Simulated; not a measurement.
# YPt: one candidate of a structure search, part 2 of 2

Aim: relax a trial structure of YPt and see where it ends.

DFT PBE, scalar-relativistic, plane waves, PAW. The steps go on from the part before.

### Step 4. Full relaxation

The end of the coarse run is made exact in the group found at a tolerance of 0.06 Å and reduced to its primitive cell.

File input.yaml:

```yaml
crystal:
  lattice:
    - [0.0, 3.1761217713, 3.1761217713]
    - [3.1761217713, 0.0, 3.1761217713]
    - [3.1761217713, 3.1761217713, 0.0]
  atoms:
    - { symbol: "Y", position: [0.25, 0.25, 0.25] }
    - { symbol: Pt, position: [0.0, 0.0, 0.0] }
basis:
  ecutwfc: 420
kpoints:
  mp_grid: { grid: [16, 16, 16] }
hamiltonian:
  xc: pbe
scf:
  occupations: { method: gaussian, width: 0.1 }
output:
  forces: true
  stress: true
  eigenvalues: true
relax:
  adjacent_minimum: "off"
  f_tol: 0.01
  max_steps: 80
  cell: { stress_tol: 0.05 }
```

Run with:

```
$ dft run input.yaml --threads 1 --pin off --max-ram 2048MiB --backend cpu --events-out ev --progress --plain --runs-dir out
```

Standard output:

```text
Warning: RAYON_NUM_THREADS=1 ignored (pool sized by the plan → 1); use --threads N
Engine: dft, aarch64-unknown-linux-gnu
Pseudopotentials: kind: paw
Pseudopotential: Y, paw, valence charge 11, recommended cutoff 420 eV (normal), Y.paw
Pseudopotential: Pt, paw, valence charge 18, recommended cutoff 420 eV (normal), Pt.paw
Functional definition: PBE
  parameter kappa = 0.804
  parameter beta = 0.06672455060314922
  exchange = pbe_x(kappa = kappa, mu = beta*pi^2/3)
  correlation = pbe_c(beta = beta)
Crystal: 2 atoms, lattice volume = 64.080 Å³
Basis set: ecut = 420 eV, 1243 PW (Γ), exchange–correlation on 64×64×64 points (8 copies of the dense FFT grid, shifted against one another)
Bands: 19, of which v1, the nominal top of the filled ones, is band 15 counted from 1 (14 counted from 0)
Symmetry: 24 space group operations
Space group: F-43m (ITA 216), of the structure as read, at distance tolerance 4.0e-5 Å
k-points: 145 of 4096 (time reversal used)
Non-local potential: Y, projectors of the file, l = 0: 3, l = 1: 2, l = 2: 2, l = 3: 1
Non-local potential: Pt, projectors of the file, l = 0: 3, l = 1: 2, l = 2: 2, l = 3: 1
PAW form: soft (Blöchl's): semilocal exchange-correlation on the pseudo side does not see the compensation charge
PAW one-centre angular grid: Y, 590 points (default); XC on 64 Gauss nodes
PAW one-centre angular grid: Pt, 590 points (default); XC on 64 Gauss nodes
Initial density: superposition of atomic densities (neutral atoms: chi_scale 0, normalization atom), corrected by the library's trained network
Initial wavefunctions: pseudopotential atomic-orbital guess
Functional: x = pbe(κ = 0.804, μ = 0.2195149727645171), c = pbe(β = 0.06672455060314922)
SCF iter   1: F=—  HF=-16372.643299 eV  |F-HF|=—  |Δ(HF+E_count)|=         —  Δρ=3.35e-3  dr2=3.66e-3  ethr=1.77e-3  ⟨swp⟩=5.6  Hψ=11359  notcnv=0
preconditioner: auto → LDOS  [metal: Δε(μ)=0.024 eV  Ē_g=5.197 eV  σ=0.100 eV  W_gap=0.14  n_scr=14 (ndim 8)  ℏωp=16.7 eV  f_vac=0.013  D(μ)=2.93/eV (n_scr^D=26)  β→1.0]
SCF iter   2: F=—  HF=-16372.645604 eV  |F-HF|=—  |Δ(HF+E_count)|=   2.30e-3  Δρ=1.60e-3  dr2=2.76e-3  ethr=1.26e-5  ⟨swp⟩=3.0  Hψ=6423  notcnv=0
preconditioner: auto → Kerker (q_TF=auto, 2.391 Å⁻¹)  [metal: Δε(μ)=0.026 eV  Ē_g=5.172 eV  σ=0.100 eV  W_gap=0.14  n_scr=14 (ndim 8)  ℏωp=16.7 eV  f_vac=0.007  D(μ)=2.93/eV (n_scr^D=26)  β→0.5]
SCF iter   3: F=—  HF=-16372.645391 eV  |F-HF|=—  |Δ(HF+E_count)|=   2.12e-4  Δρ=7.55e-4  dr2=5.28e-4  ethr=9.53e-6  ⟨swp⟩=2.0  Hψ=3659  notcnv=0  defer=1
SCF iter   4: F=—  HF=-16372.645388 eV  |F-HF|=—  |Δ(HF+E_count)|=   3.64e-6  Δρ=3.41e-4  dr2=1.28e-4  ethr=1.82e-6  ⟨swp⟩=1.0  Hψ=2769  notcnv=0
SCF iter   5: F=—  HF=-16372.645410 eV  |F-HF|=—  |Δ(HF+E_count)|=   2.20e-5  Δρ=5.25e-5  dr2=3.33e-6  ethr=4.42e-7  ⟨swp⟩=2.0  Hψ=3594  notcnv=0
SCF iter   6: F=—  HF=-16372.645415 eV  |F-HF|=—  |Δ(HF+E_count)|=   5.01e-6  Δρ=1.13e-5  dr2=9.49e-8  ethr=3.45e-10  ⟨swp⟩=4.0  Hψ=12224  notcnv=0
SCF iter   7: F=-16372.645415 eV  HF=-16372.645415 eV  |F-HF|=1.53e-9  |Δ(HF+E_count)|=   1.23e-7  Δρ=3.35e-6  dr2=1.33e-8  ethr=3.27e-10  ⟨swp⟩=2.0  Hψ=9165  notcnv=0
SCF 1 converged in 7 iterations: F = -16372.645415 eV  dr2 = 1.33e-8
relax step   1: F+E_penalty+E_count = -16372.64541476 eV  Δ(F+E_penalty+E_count) = +0.000e0 eV  max|allowed force component| = 1.249e-16 eV/Å  Δτ_max = 0.0000 Å  P = +0.007 GPa  Ω = 64.080 Å³  (7 SCF iters, dr2 threshold 1.00e-7 eV, accepted)
Initial density: handed on by an earlier stage of this run
Initial wavefunctions: pseudopotential atomic-orbital guess (no wavefunctions were taken with the density)
iter 1 solved again at ethr=2.93e-7 eV; its pass at ethr=3.10e-3 eV (dr2=8.49e-5 eV) is discarded
SCF iter   1: F=—  HF=-16372.645416 eV  |F-HF|=—  |Δ(HF+E_count)|=         —  Δρ=2.96e-6  dr2=8.98e-9  ethr=2.93e-7  ⟨swp⟩=3.0  Hψ=18633  notcnv=0
eigensolver tolerance schedule: the retry pair's looser diagonalisation over-reported the residual by 9449.99 of it (diagonalisation noise at 8.28 of the residual, at the tolerance the schedule requests for it); recorded, not acted on — ethr = c·dr2/N_el stays at c = 1.0e-1
preconditioner: auto → Kerker (q_TF=auto, 2.391 Å⁻¹)  [metal: Δε(μ)=0.026 eV  Ē_g=5.190 eV  σ=0.100 eV  W_gap=0.14  n_scr=14 (ndim 8)  ℏωp=16.7 eV  f_vac=0.000  D(μ)=2.93/eV (n_scr^D=26)]
SCF iter   2: F=—  HF=-16372.645415 eV  |F-HF|=—  |Δ(HF+E_count)|=   1.23e-6  Δρ=2.04e-6  dr2=5.37e-9  ethr=3.10e-11  ⟨swp⟩=3.4  Hψ=6339  notcnv=0
SCF iter   3: F=—  HF=-16372.645415 eV  |F-HF|=—  |Δ(HF+E_count)|=   2.35e-9  Δρ=1.43e-6  dr2=1.94e-9  ethr=1.85e-11  ⟨swp⟩=2.0  Hψ=3713  notcnv=0
SCF iter   4: F=—  HF=-16372.645415 eV  |F-HF|=—  |Δ(HF+E_count)|=  5.09e-11  Δρ=9.10e-7  dr2=1.03e-9  ethr=6.69e-12  ⟨swp⟩=2.0  Hψ=3704  notcnv=0
SCF iter   5: F=—  HF=-16372.645415 eV  |F-HF|=—  |Δ(HF+E_count)|=  4.91e-11  Δρ=2.91e-7  dr2=7.81e-11  ethr=3.54e-12  ⟨swp⟩=2.0  Hψ=3706  notcnv=0
SCF iter   6: F=-16372.645415 eV  HF=-16372.645415 eV  |F-HF|=1.82e-12  |Δ(HF+E_count)|=  4.37e-11  Δρ=7.46e-8  dr2=5.10e-12  ethr=1.00e-12  ⟨swp⟩=4.2  Hψ=11413  notcnv=0
SCF 2 converged in 6 iterations: F = -16372.645415 eV  dr2 = 5.10e-12
relax step   2: F+E_penalty+E_count = -16372.64541476 eV  Δ(F+E_penalty+E_count) = -5.268e-9 eV  max|allowed force component| = 1.203e-16 eV/Å  Δτ_max = 0.0000 Å  P = +0.007 GPa  Ω = 64.080 Å³  stress off target by 7.14e-3 GPa  SCF on the basis re-selected at this cell (its energy is not comparable with the rows above)  (6 SCF iters)
basis re-selected at this cell: Δ(F+E_penalty+E_count) = -5.268e-9 eV, ΔP = -0.000 GPa vs the last step (what re-selecting the basis moved, of the pressure what is left beyond the Pulay correction that the steps carried, after the strain that the cell walked since its last selection, with what the two solves' SCF thresholds leave and, on support functions, any second-order correction that the steps lacked; it is no measure of the basis error at this ecutwfc). This SCF's stress stands 7.14e-3 GPa from its target on what of the cell is left free (relax.cell.stress_tol is 5.00e-2 GPa) and its largest allowed force component is 1.20e-16 eV/Å (relax.f_tol is 1.00e-2 eV/Å): within both
SCF converged after 6 iterations
Free energy (F): -16372.645415 eV
Harris-Foulkes:  -16372.645415 eV  (|F-HF|=1.82e-12)
Internal energy: -16372.630754 eV  (E = F + TS)
E sigma→0 (E₀):  -16372.638084 eV
Entropy (-TS):   -0.014661 eV (-7.331 meV/atom)
Fermi energy:    9.173552 eV
--- Per-component energies (eV) ---
  E_band       = -499.537157
  E_kinetic    = 946.235193
  E_local      = -3513.191702  (includes V_loc(G=0)·N_el)
  E_nonlocal   = 251.013853
  E_hartree    = 1332.108164
  E_xc         = -435.198326
  E_vxc        = -501.724443  (∫ρ·V_xc dr)
  E_paw        = -12281.162808  (= ΣΔE_a)
  E_vpaw       = -346.086498  (= ΣTr[D̂ρ^β])
  E_aug_tail   = 0.000186  (compensation charges beyond the density's cutoff)
  E_ewald      = -2672.435315
  E_smearing   = -0.014661  (= −TS)
  E_closure    = 0.000000  (closes the sum)
  Σ components = -16372.645415   (vs F -16372.645415, Δ=0.00e0)
--- Forces (eV/Å), atoms counted from 1 ---
  atom   1  Y      0.00000000     0.00000000     0.00000000
  atom   2  Pt    -0.00000000     0.00000000    -0.00000000
  max |Σ_I F_I| component: 9.25e-17 eV/Å
--- Stress (GPa, compression-positive) ---
        0.007136      -0.000000       0.000000
       -0.000000       0.007136      -0.000000
        0.000000      -0.000000       0.007136
  P = ⅓ Tr σ = 0.0071 GPa (0.071 kbar)
--- Band table (eV; the first three rows and the last of 145) ---
  k-point 0: bands = ["-88.6470", "-42.9101", "-42.9101", "-42.9101", "-33.5376", "-13.5532", "-13.5532", "-13.5532", "3.9929", "6.1929", "6.1929", "6.4691", "6.4691", "6.4691", "10.4951", "10.4951", "10.4951", "13.2183", "13.2183"]
  k-point 1: bands = ["-88.6470", "-42.9101", "-42.9101", "-42.9101", "-33.5374", "-13.5551", "-13.5533", "-13.5533", "4.0445", "6.1768", "6.1768", "6.4609", "6.4889", "6.4889", "10.3920", "10.5134", "10.5134", "13.1967", "13.1967"]
  k-point 2: bands = ["-88.6470", "-42.9104", "-42.9101", "-42.9101", "-33.5366", "-13.5604", "-13.5534", "-13.5534", "4.1960", "6.1456", "6.1456", "6.4381", "6.5294", "6.5294", "10.1231", "10.5668", "10.5668", "13.1413", "13.1413"]
  k-point 144: bands = ["-88.6469", "-42.9123", "-42.9107", "-42.9105", "-33.5286", "-13.5933", "-13.5746", "-13.5580", "5.8359", "5.8455", "6.3522", "6.5286", "6.6834", "6.7747", "9.5288", "10.1179", "11.3523", "12.7907", "13.1507"]
--- Relaxed structure (1 steps of the walk, 1 accepted, 1 SCFs on fresh bases) ---
  F+E_penalty+E_count = -16372.64541476 eV   max|allowed force component| = 1.203e-16 eV/Å   (the final SCF, on the basis selected at the relaxed cell)
  cell:  # Å, volume = 64.0798 Å³
    - [0.0, 3.1761217713, 3.1761217713]
    - [3.1761217713, 0.0, 3.1761217713]
    - [3.1761217713, 3.1761217713, 0.0]
  atoms:
    - { symbol: Y, position: [0.25, 0.25, 0.25] }
    - { symbol: Pt, position: [0.0, 0.0, 0.0] }
```

Run time: 40 s. Hardware: 1 thread of Arm Neoverse V1, shared host; peak memory 0.48 GiB.

Step by step:

| step | E - E(step 1) (eV/cell) | largest force component (eV/Å) | pressure (GPa) | volume (Å³) |
| --- | --- | --- | --- | --- |
| 1 | 0.0000 | 0.0000 | 0.01 | 64.08 |
| 2 | 0.0000 | 0.0000 | 0.01 | 64.08 |

Step 1 is the start. Step 2 repeats the geometry before it on a plane-wave basis chosen anew for that cell, so its energy need not be comparable with the rows above.

Lengths and angles in the start's conventional setting:

|  | before | after | change |
| --- | --- | --- | --- |
| a (Å) | 6.352 | 6.352 | 0.0 % |
| b (Å) | 6.352 | 6.352 | 0.0 % |
| c (Å) | 6.352 | 6.352 | 0.0 % |
| volume (Å³/atom) | 32.04 | 32.04 | 0.0 % |
| shortest distance (Å) | 2.751 | 2.751 | 0.0 % |
| space group (0.01 Å) | F-43m | F-43m | same |

The run keeps the 24 symmetry operations of the start, so it could not have lowered the symmetry.

### Step 5. Changing settings: dispersion d3bjatm

Edit input.yaml of step 4 so:

```diff
@@ -14,2 +14,3 @@
   xc: pbe
+  dispersion: d3bjatm
 scf:
@@ -18,8 +19,3 @@
   forces: true
+  eigenvalues: true
   stress: true
-  eigenvalues: true
-relax:
-  adjacent_minimum: "off"
-  f_tol: 0.01
-  max_steps: 80
-  cell: { stress_tol: 0.05 }
```

Run with:

```
$ dft run input.yaml --threads 1 --pin off --max-ram 2048MiB --backend cpu --events-out ev --progress --plain --runs-dir out
```

Standard output, cut to the lines that bear on the results:

```text
Warning: RAYON_NUM_THREADS=1 ignored (pool sized by the plan → 1); use --threads N
[...]
[... 4 set-up lines as earlier in the session ...]
[...]
Crystal: 2 atoms, lattice volume = 64.080 Å³
Basis set: ecut = 420 eV, 1243 PW (Γ), exchange–correlation on 64×64×64 points (8 copies of the dense FFT grid, shifted against one another)
Bands: 19, of which v1, the nominal top of the filled ones, is band 15 counted from 1 (14 counted from 0)
[... 2 set-up lines as earlier in the session ...]
k-points: 145 of 4096 (time reversal used)
[...]
SCF iter   1: F=—  HF=-16373.316605 eV  |F-HF|=—  |Δ(HF+E_count)|=         —  Δρ=3.35e-3  dr2=3.66e-3  ethr=1.77e-3  ⟨swp⟩=5.6  Hψ=11359  notcnv=0
[...]
SCF iter   7: F=-16373.318721 eV  HF=-16373.318721 eV  |F-HF|=1.53e-9  |Δ(HF+E_count)|=   1.23e-7  Δρ=3.35e-6  dr2=1.33e-8  ethr=3.27e-10  ⟨swp⟩=2.0  Hψ=9165  notcnv=0
[...]
SCF converged after 7 iterations
Free energy (F): -16373.318721 eV
[...]
E sigma→0 (E₀):  -16373.311390 eV
Entropy (-TS):   -0.014661 eV (-7.330 meV/atom)
Fermi energy:    9.173542 eV
[...]
--- Forces (eV/Å), atoms counted from 1 ---
  atom   1  Y      0.00000000     0.00000000    -0.00000000
  atom   2  Pt    -0.00000000     0.00000000     0.00000000
[...]
--- Stress (GPa, compression-positive) ---
       -1.729196      -0.000000       0.000000
       -0.000000      -1.729196      -0.000000
        0.000000      -0.000000      -1.729196
  P = ⅓ Tr σ = -1.7292 GPa (-17.292 kbar)
--- Band table (eV; the first three rows and the last of 145) ---
  k-point 0: bands = ["-88.6470", "-42.9102", "-42.9102", "-42.9102", "-33.5376", "-13.5532", "-13.5532", "-13.5532", "3.9928", "6.1928", "6.1928", "6.4691", "6.4691", "6.4691", "10.4951", "10.4951", "10.4951", "13.2183", "13.2183"]
[...]
```

It took 17 s on 1 thread of Arm Neoverse V1, shared host; peak memory 0.46 GiB.

| run | ending | energy change | pressure (GPa) | gap (eV) | force (eV/Å) | cycles | time |
| --- | --- | --- | --- | --- | --- | --- | --- |
| step 4 | converged | 0 | 0.0 | 0.00 | 0.00 | - | 40 s |
| variant | converged | -336.7 meV/atom (offset of the dispersion model) | -1.7 | 0.00 | 0.00 | 7 | 17 s |

Changing the dispersion term moves the energy by -336.7 meV/atom, and the pressure goes from 0.0 to -1.7 GPa. The dispersion term adds attraction between atoms and pulls the pressure down.

### Step 6. Summary of results

The summary covers parts 1 to 2. Changes of volume or cell count from the first structure of part 1.

```
                              quantity                                                                      value
symmetry at the end (tolerance 0.05 Å)                                                space group F-43m (No. 216)
                     conventional cell  a = 6.352 Å, b = 6.352 Å, c = 6.352 Å, α = 90.00°, β = 90.00°, γ = 90.00°
                                volume                                                              32.04 Å³/atom
              energy over the elements                                                              -0.48 eV/atom
                       gap on the mesh                                                               none (metal)
```

**Reading.** The space group F-43m (No. 216) is kept, and the volume per atom grows by 31.5 % from the first guess. It lies below the elements, which doesn't yet make it stable: competing phases were not computed in this session. No finished test with a distortion of lower symmetry is shown, so the end may be a saddle point. The runs treat Pt without spin-orbit coupling.
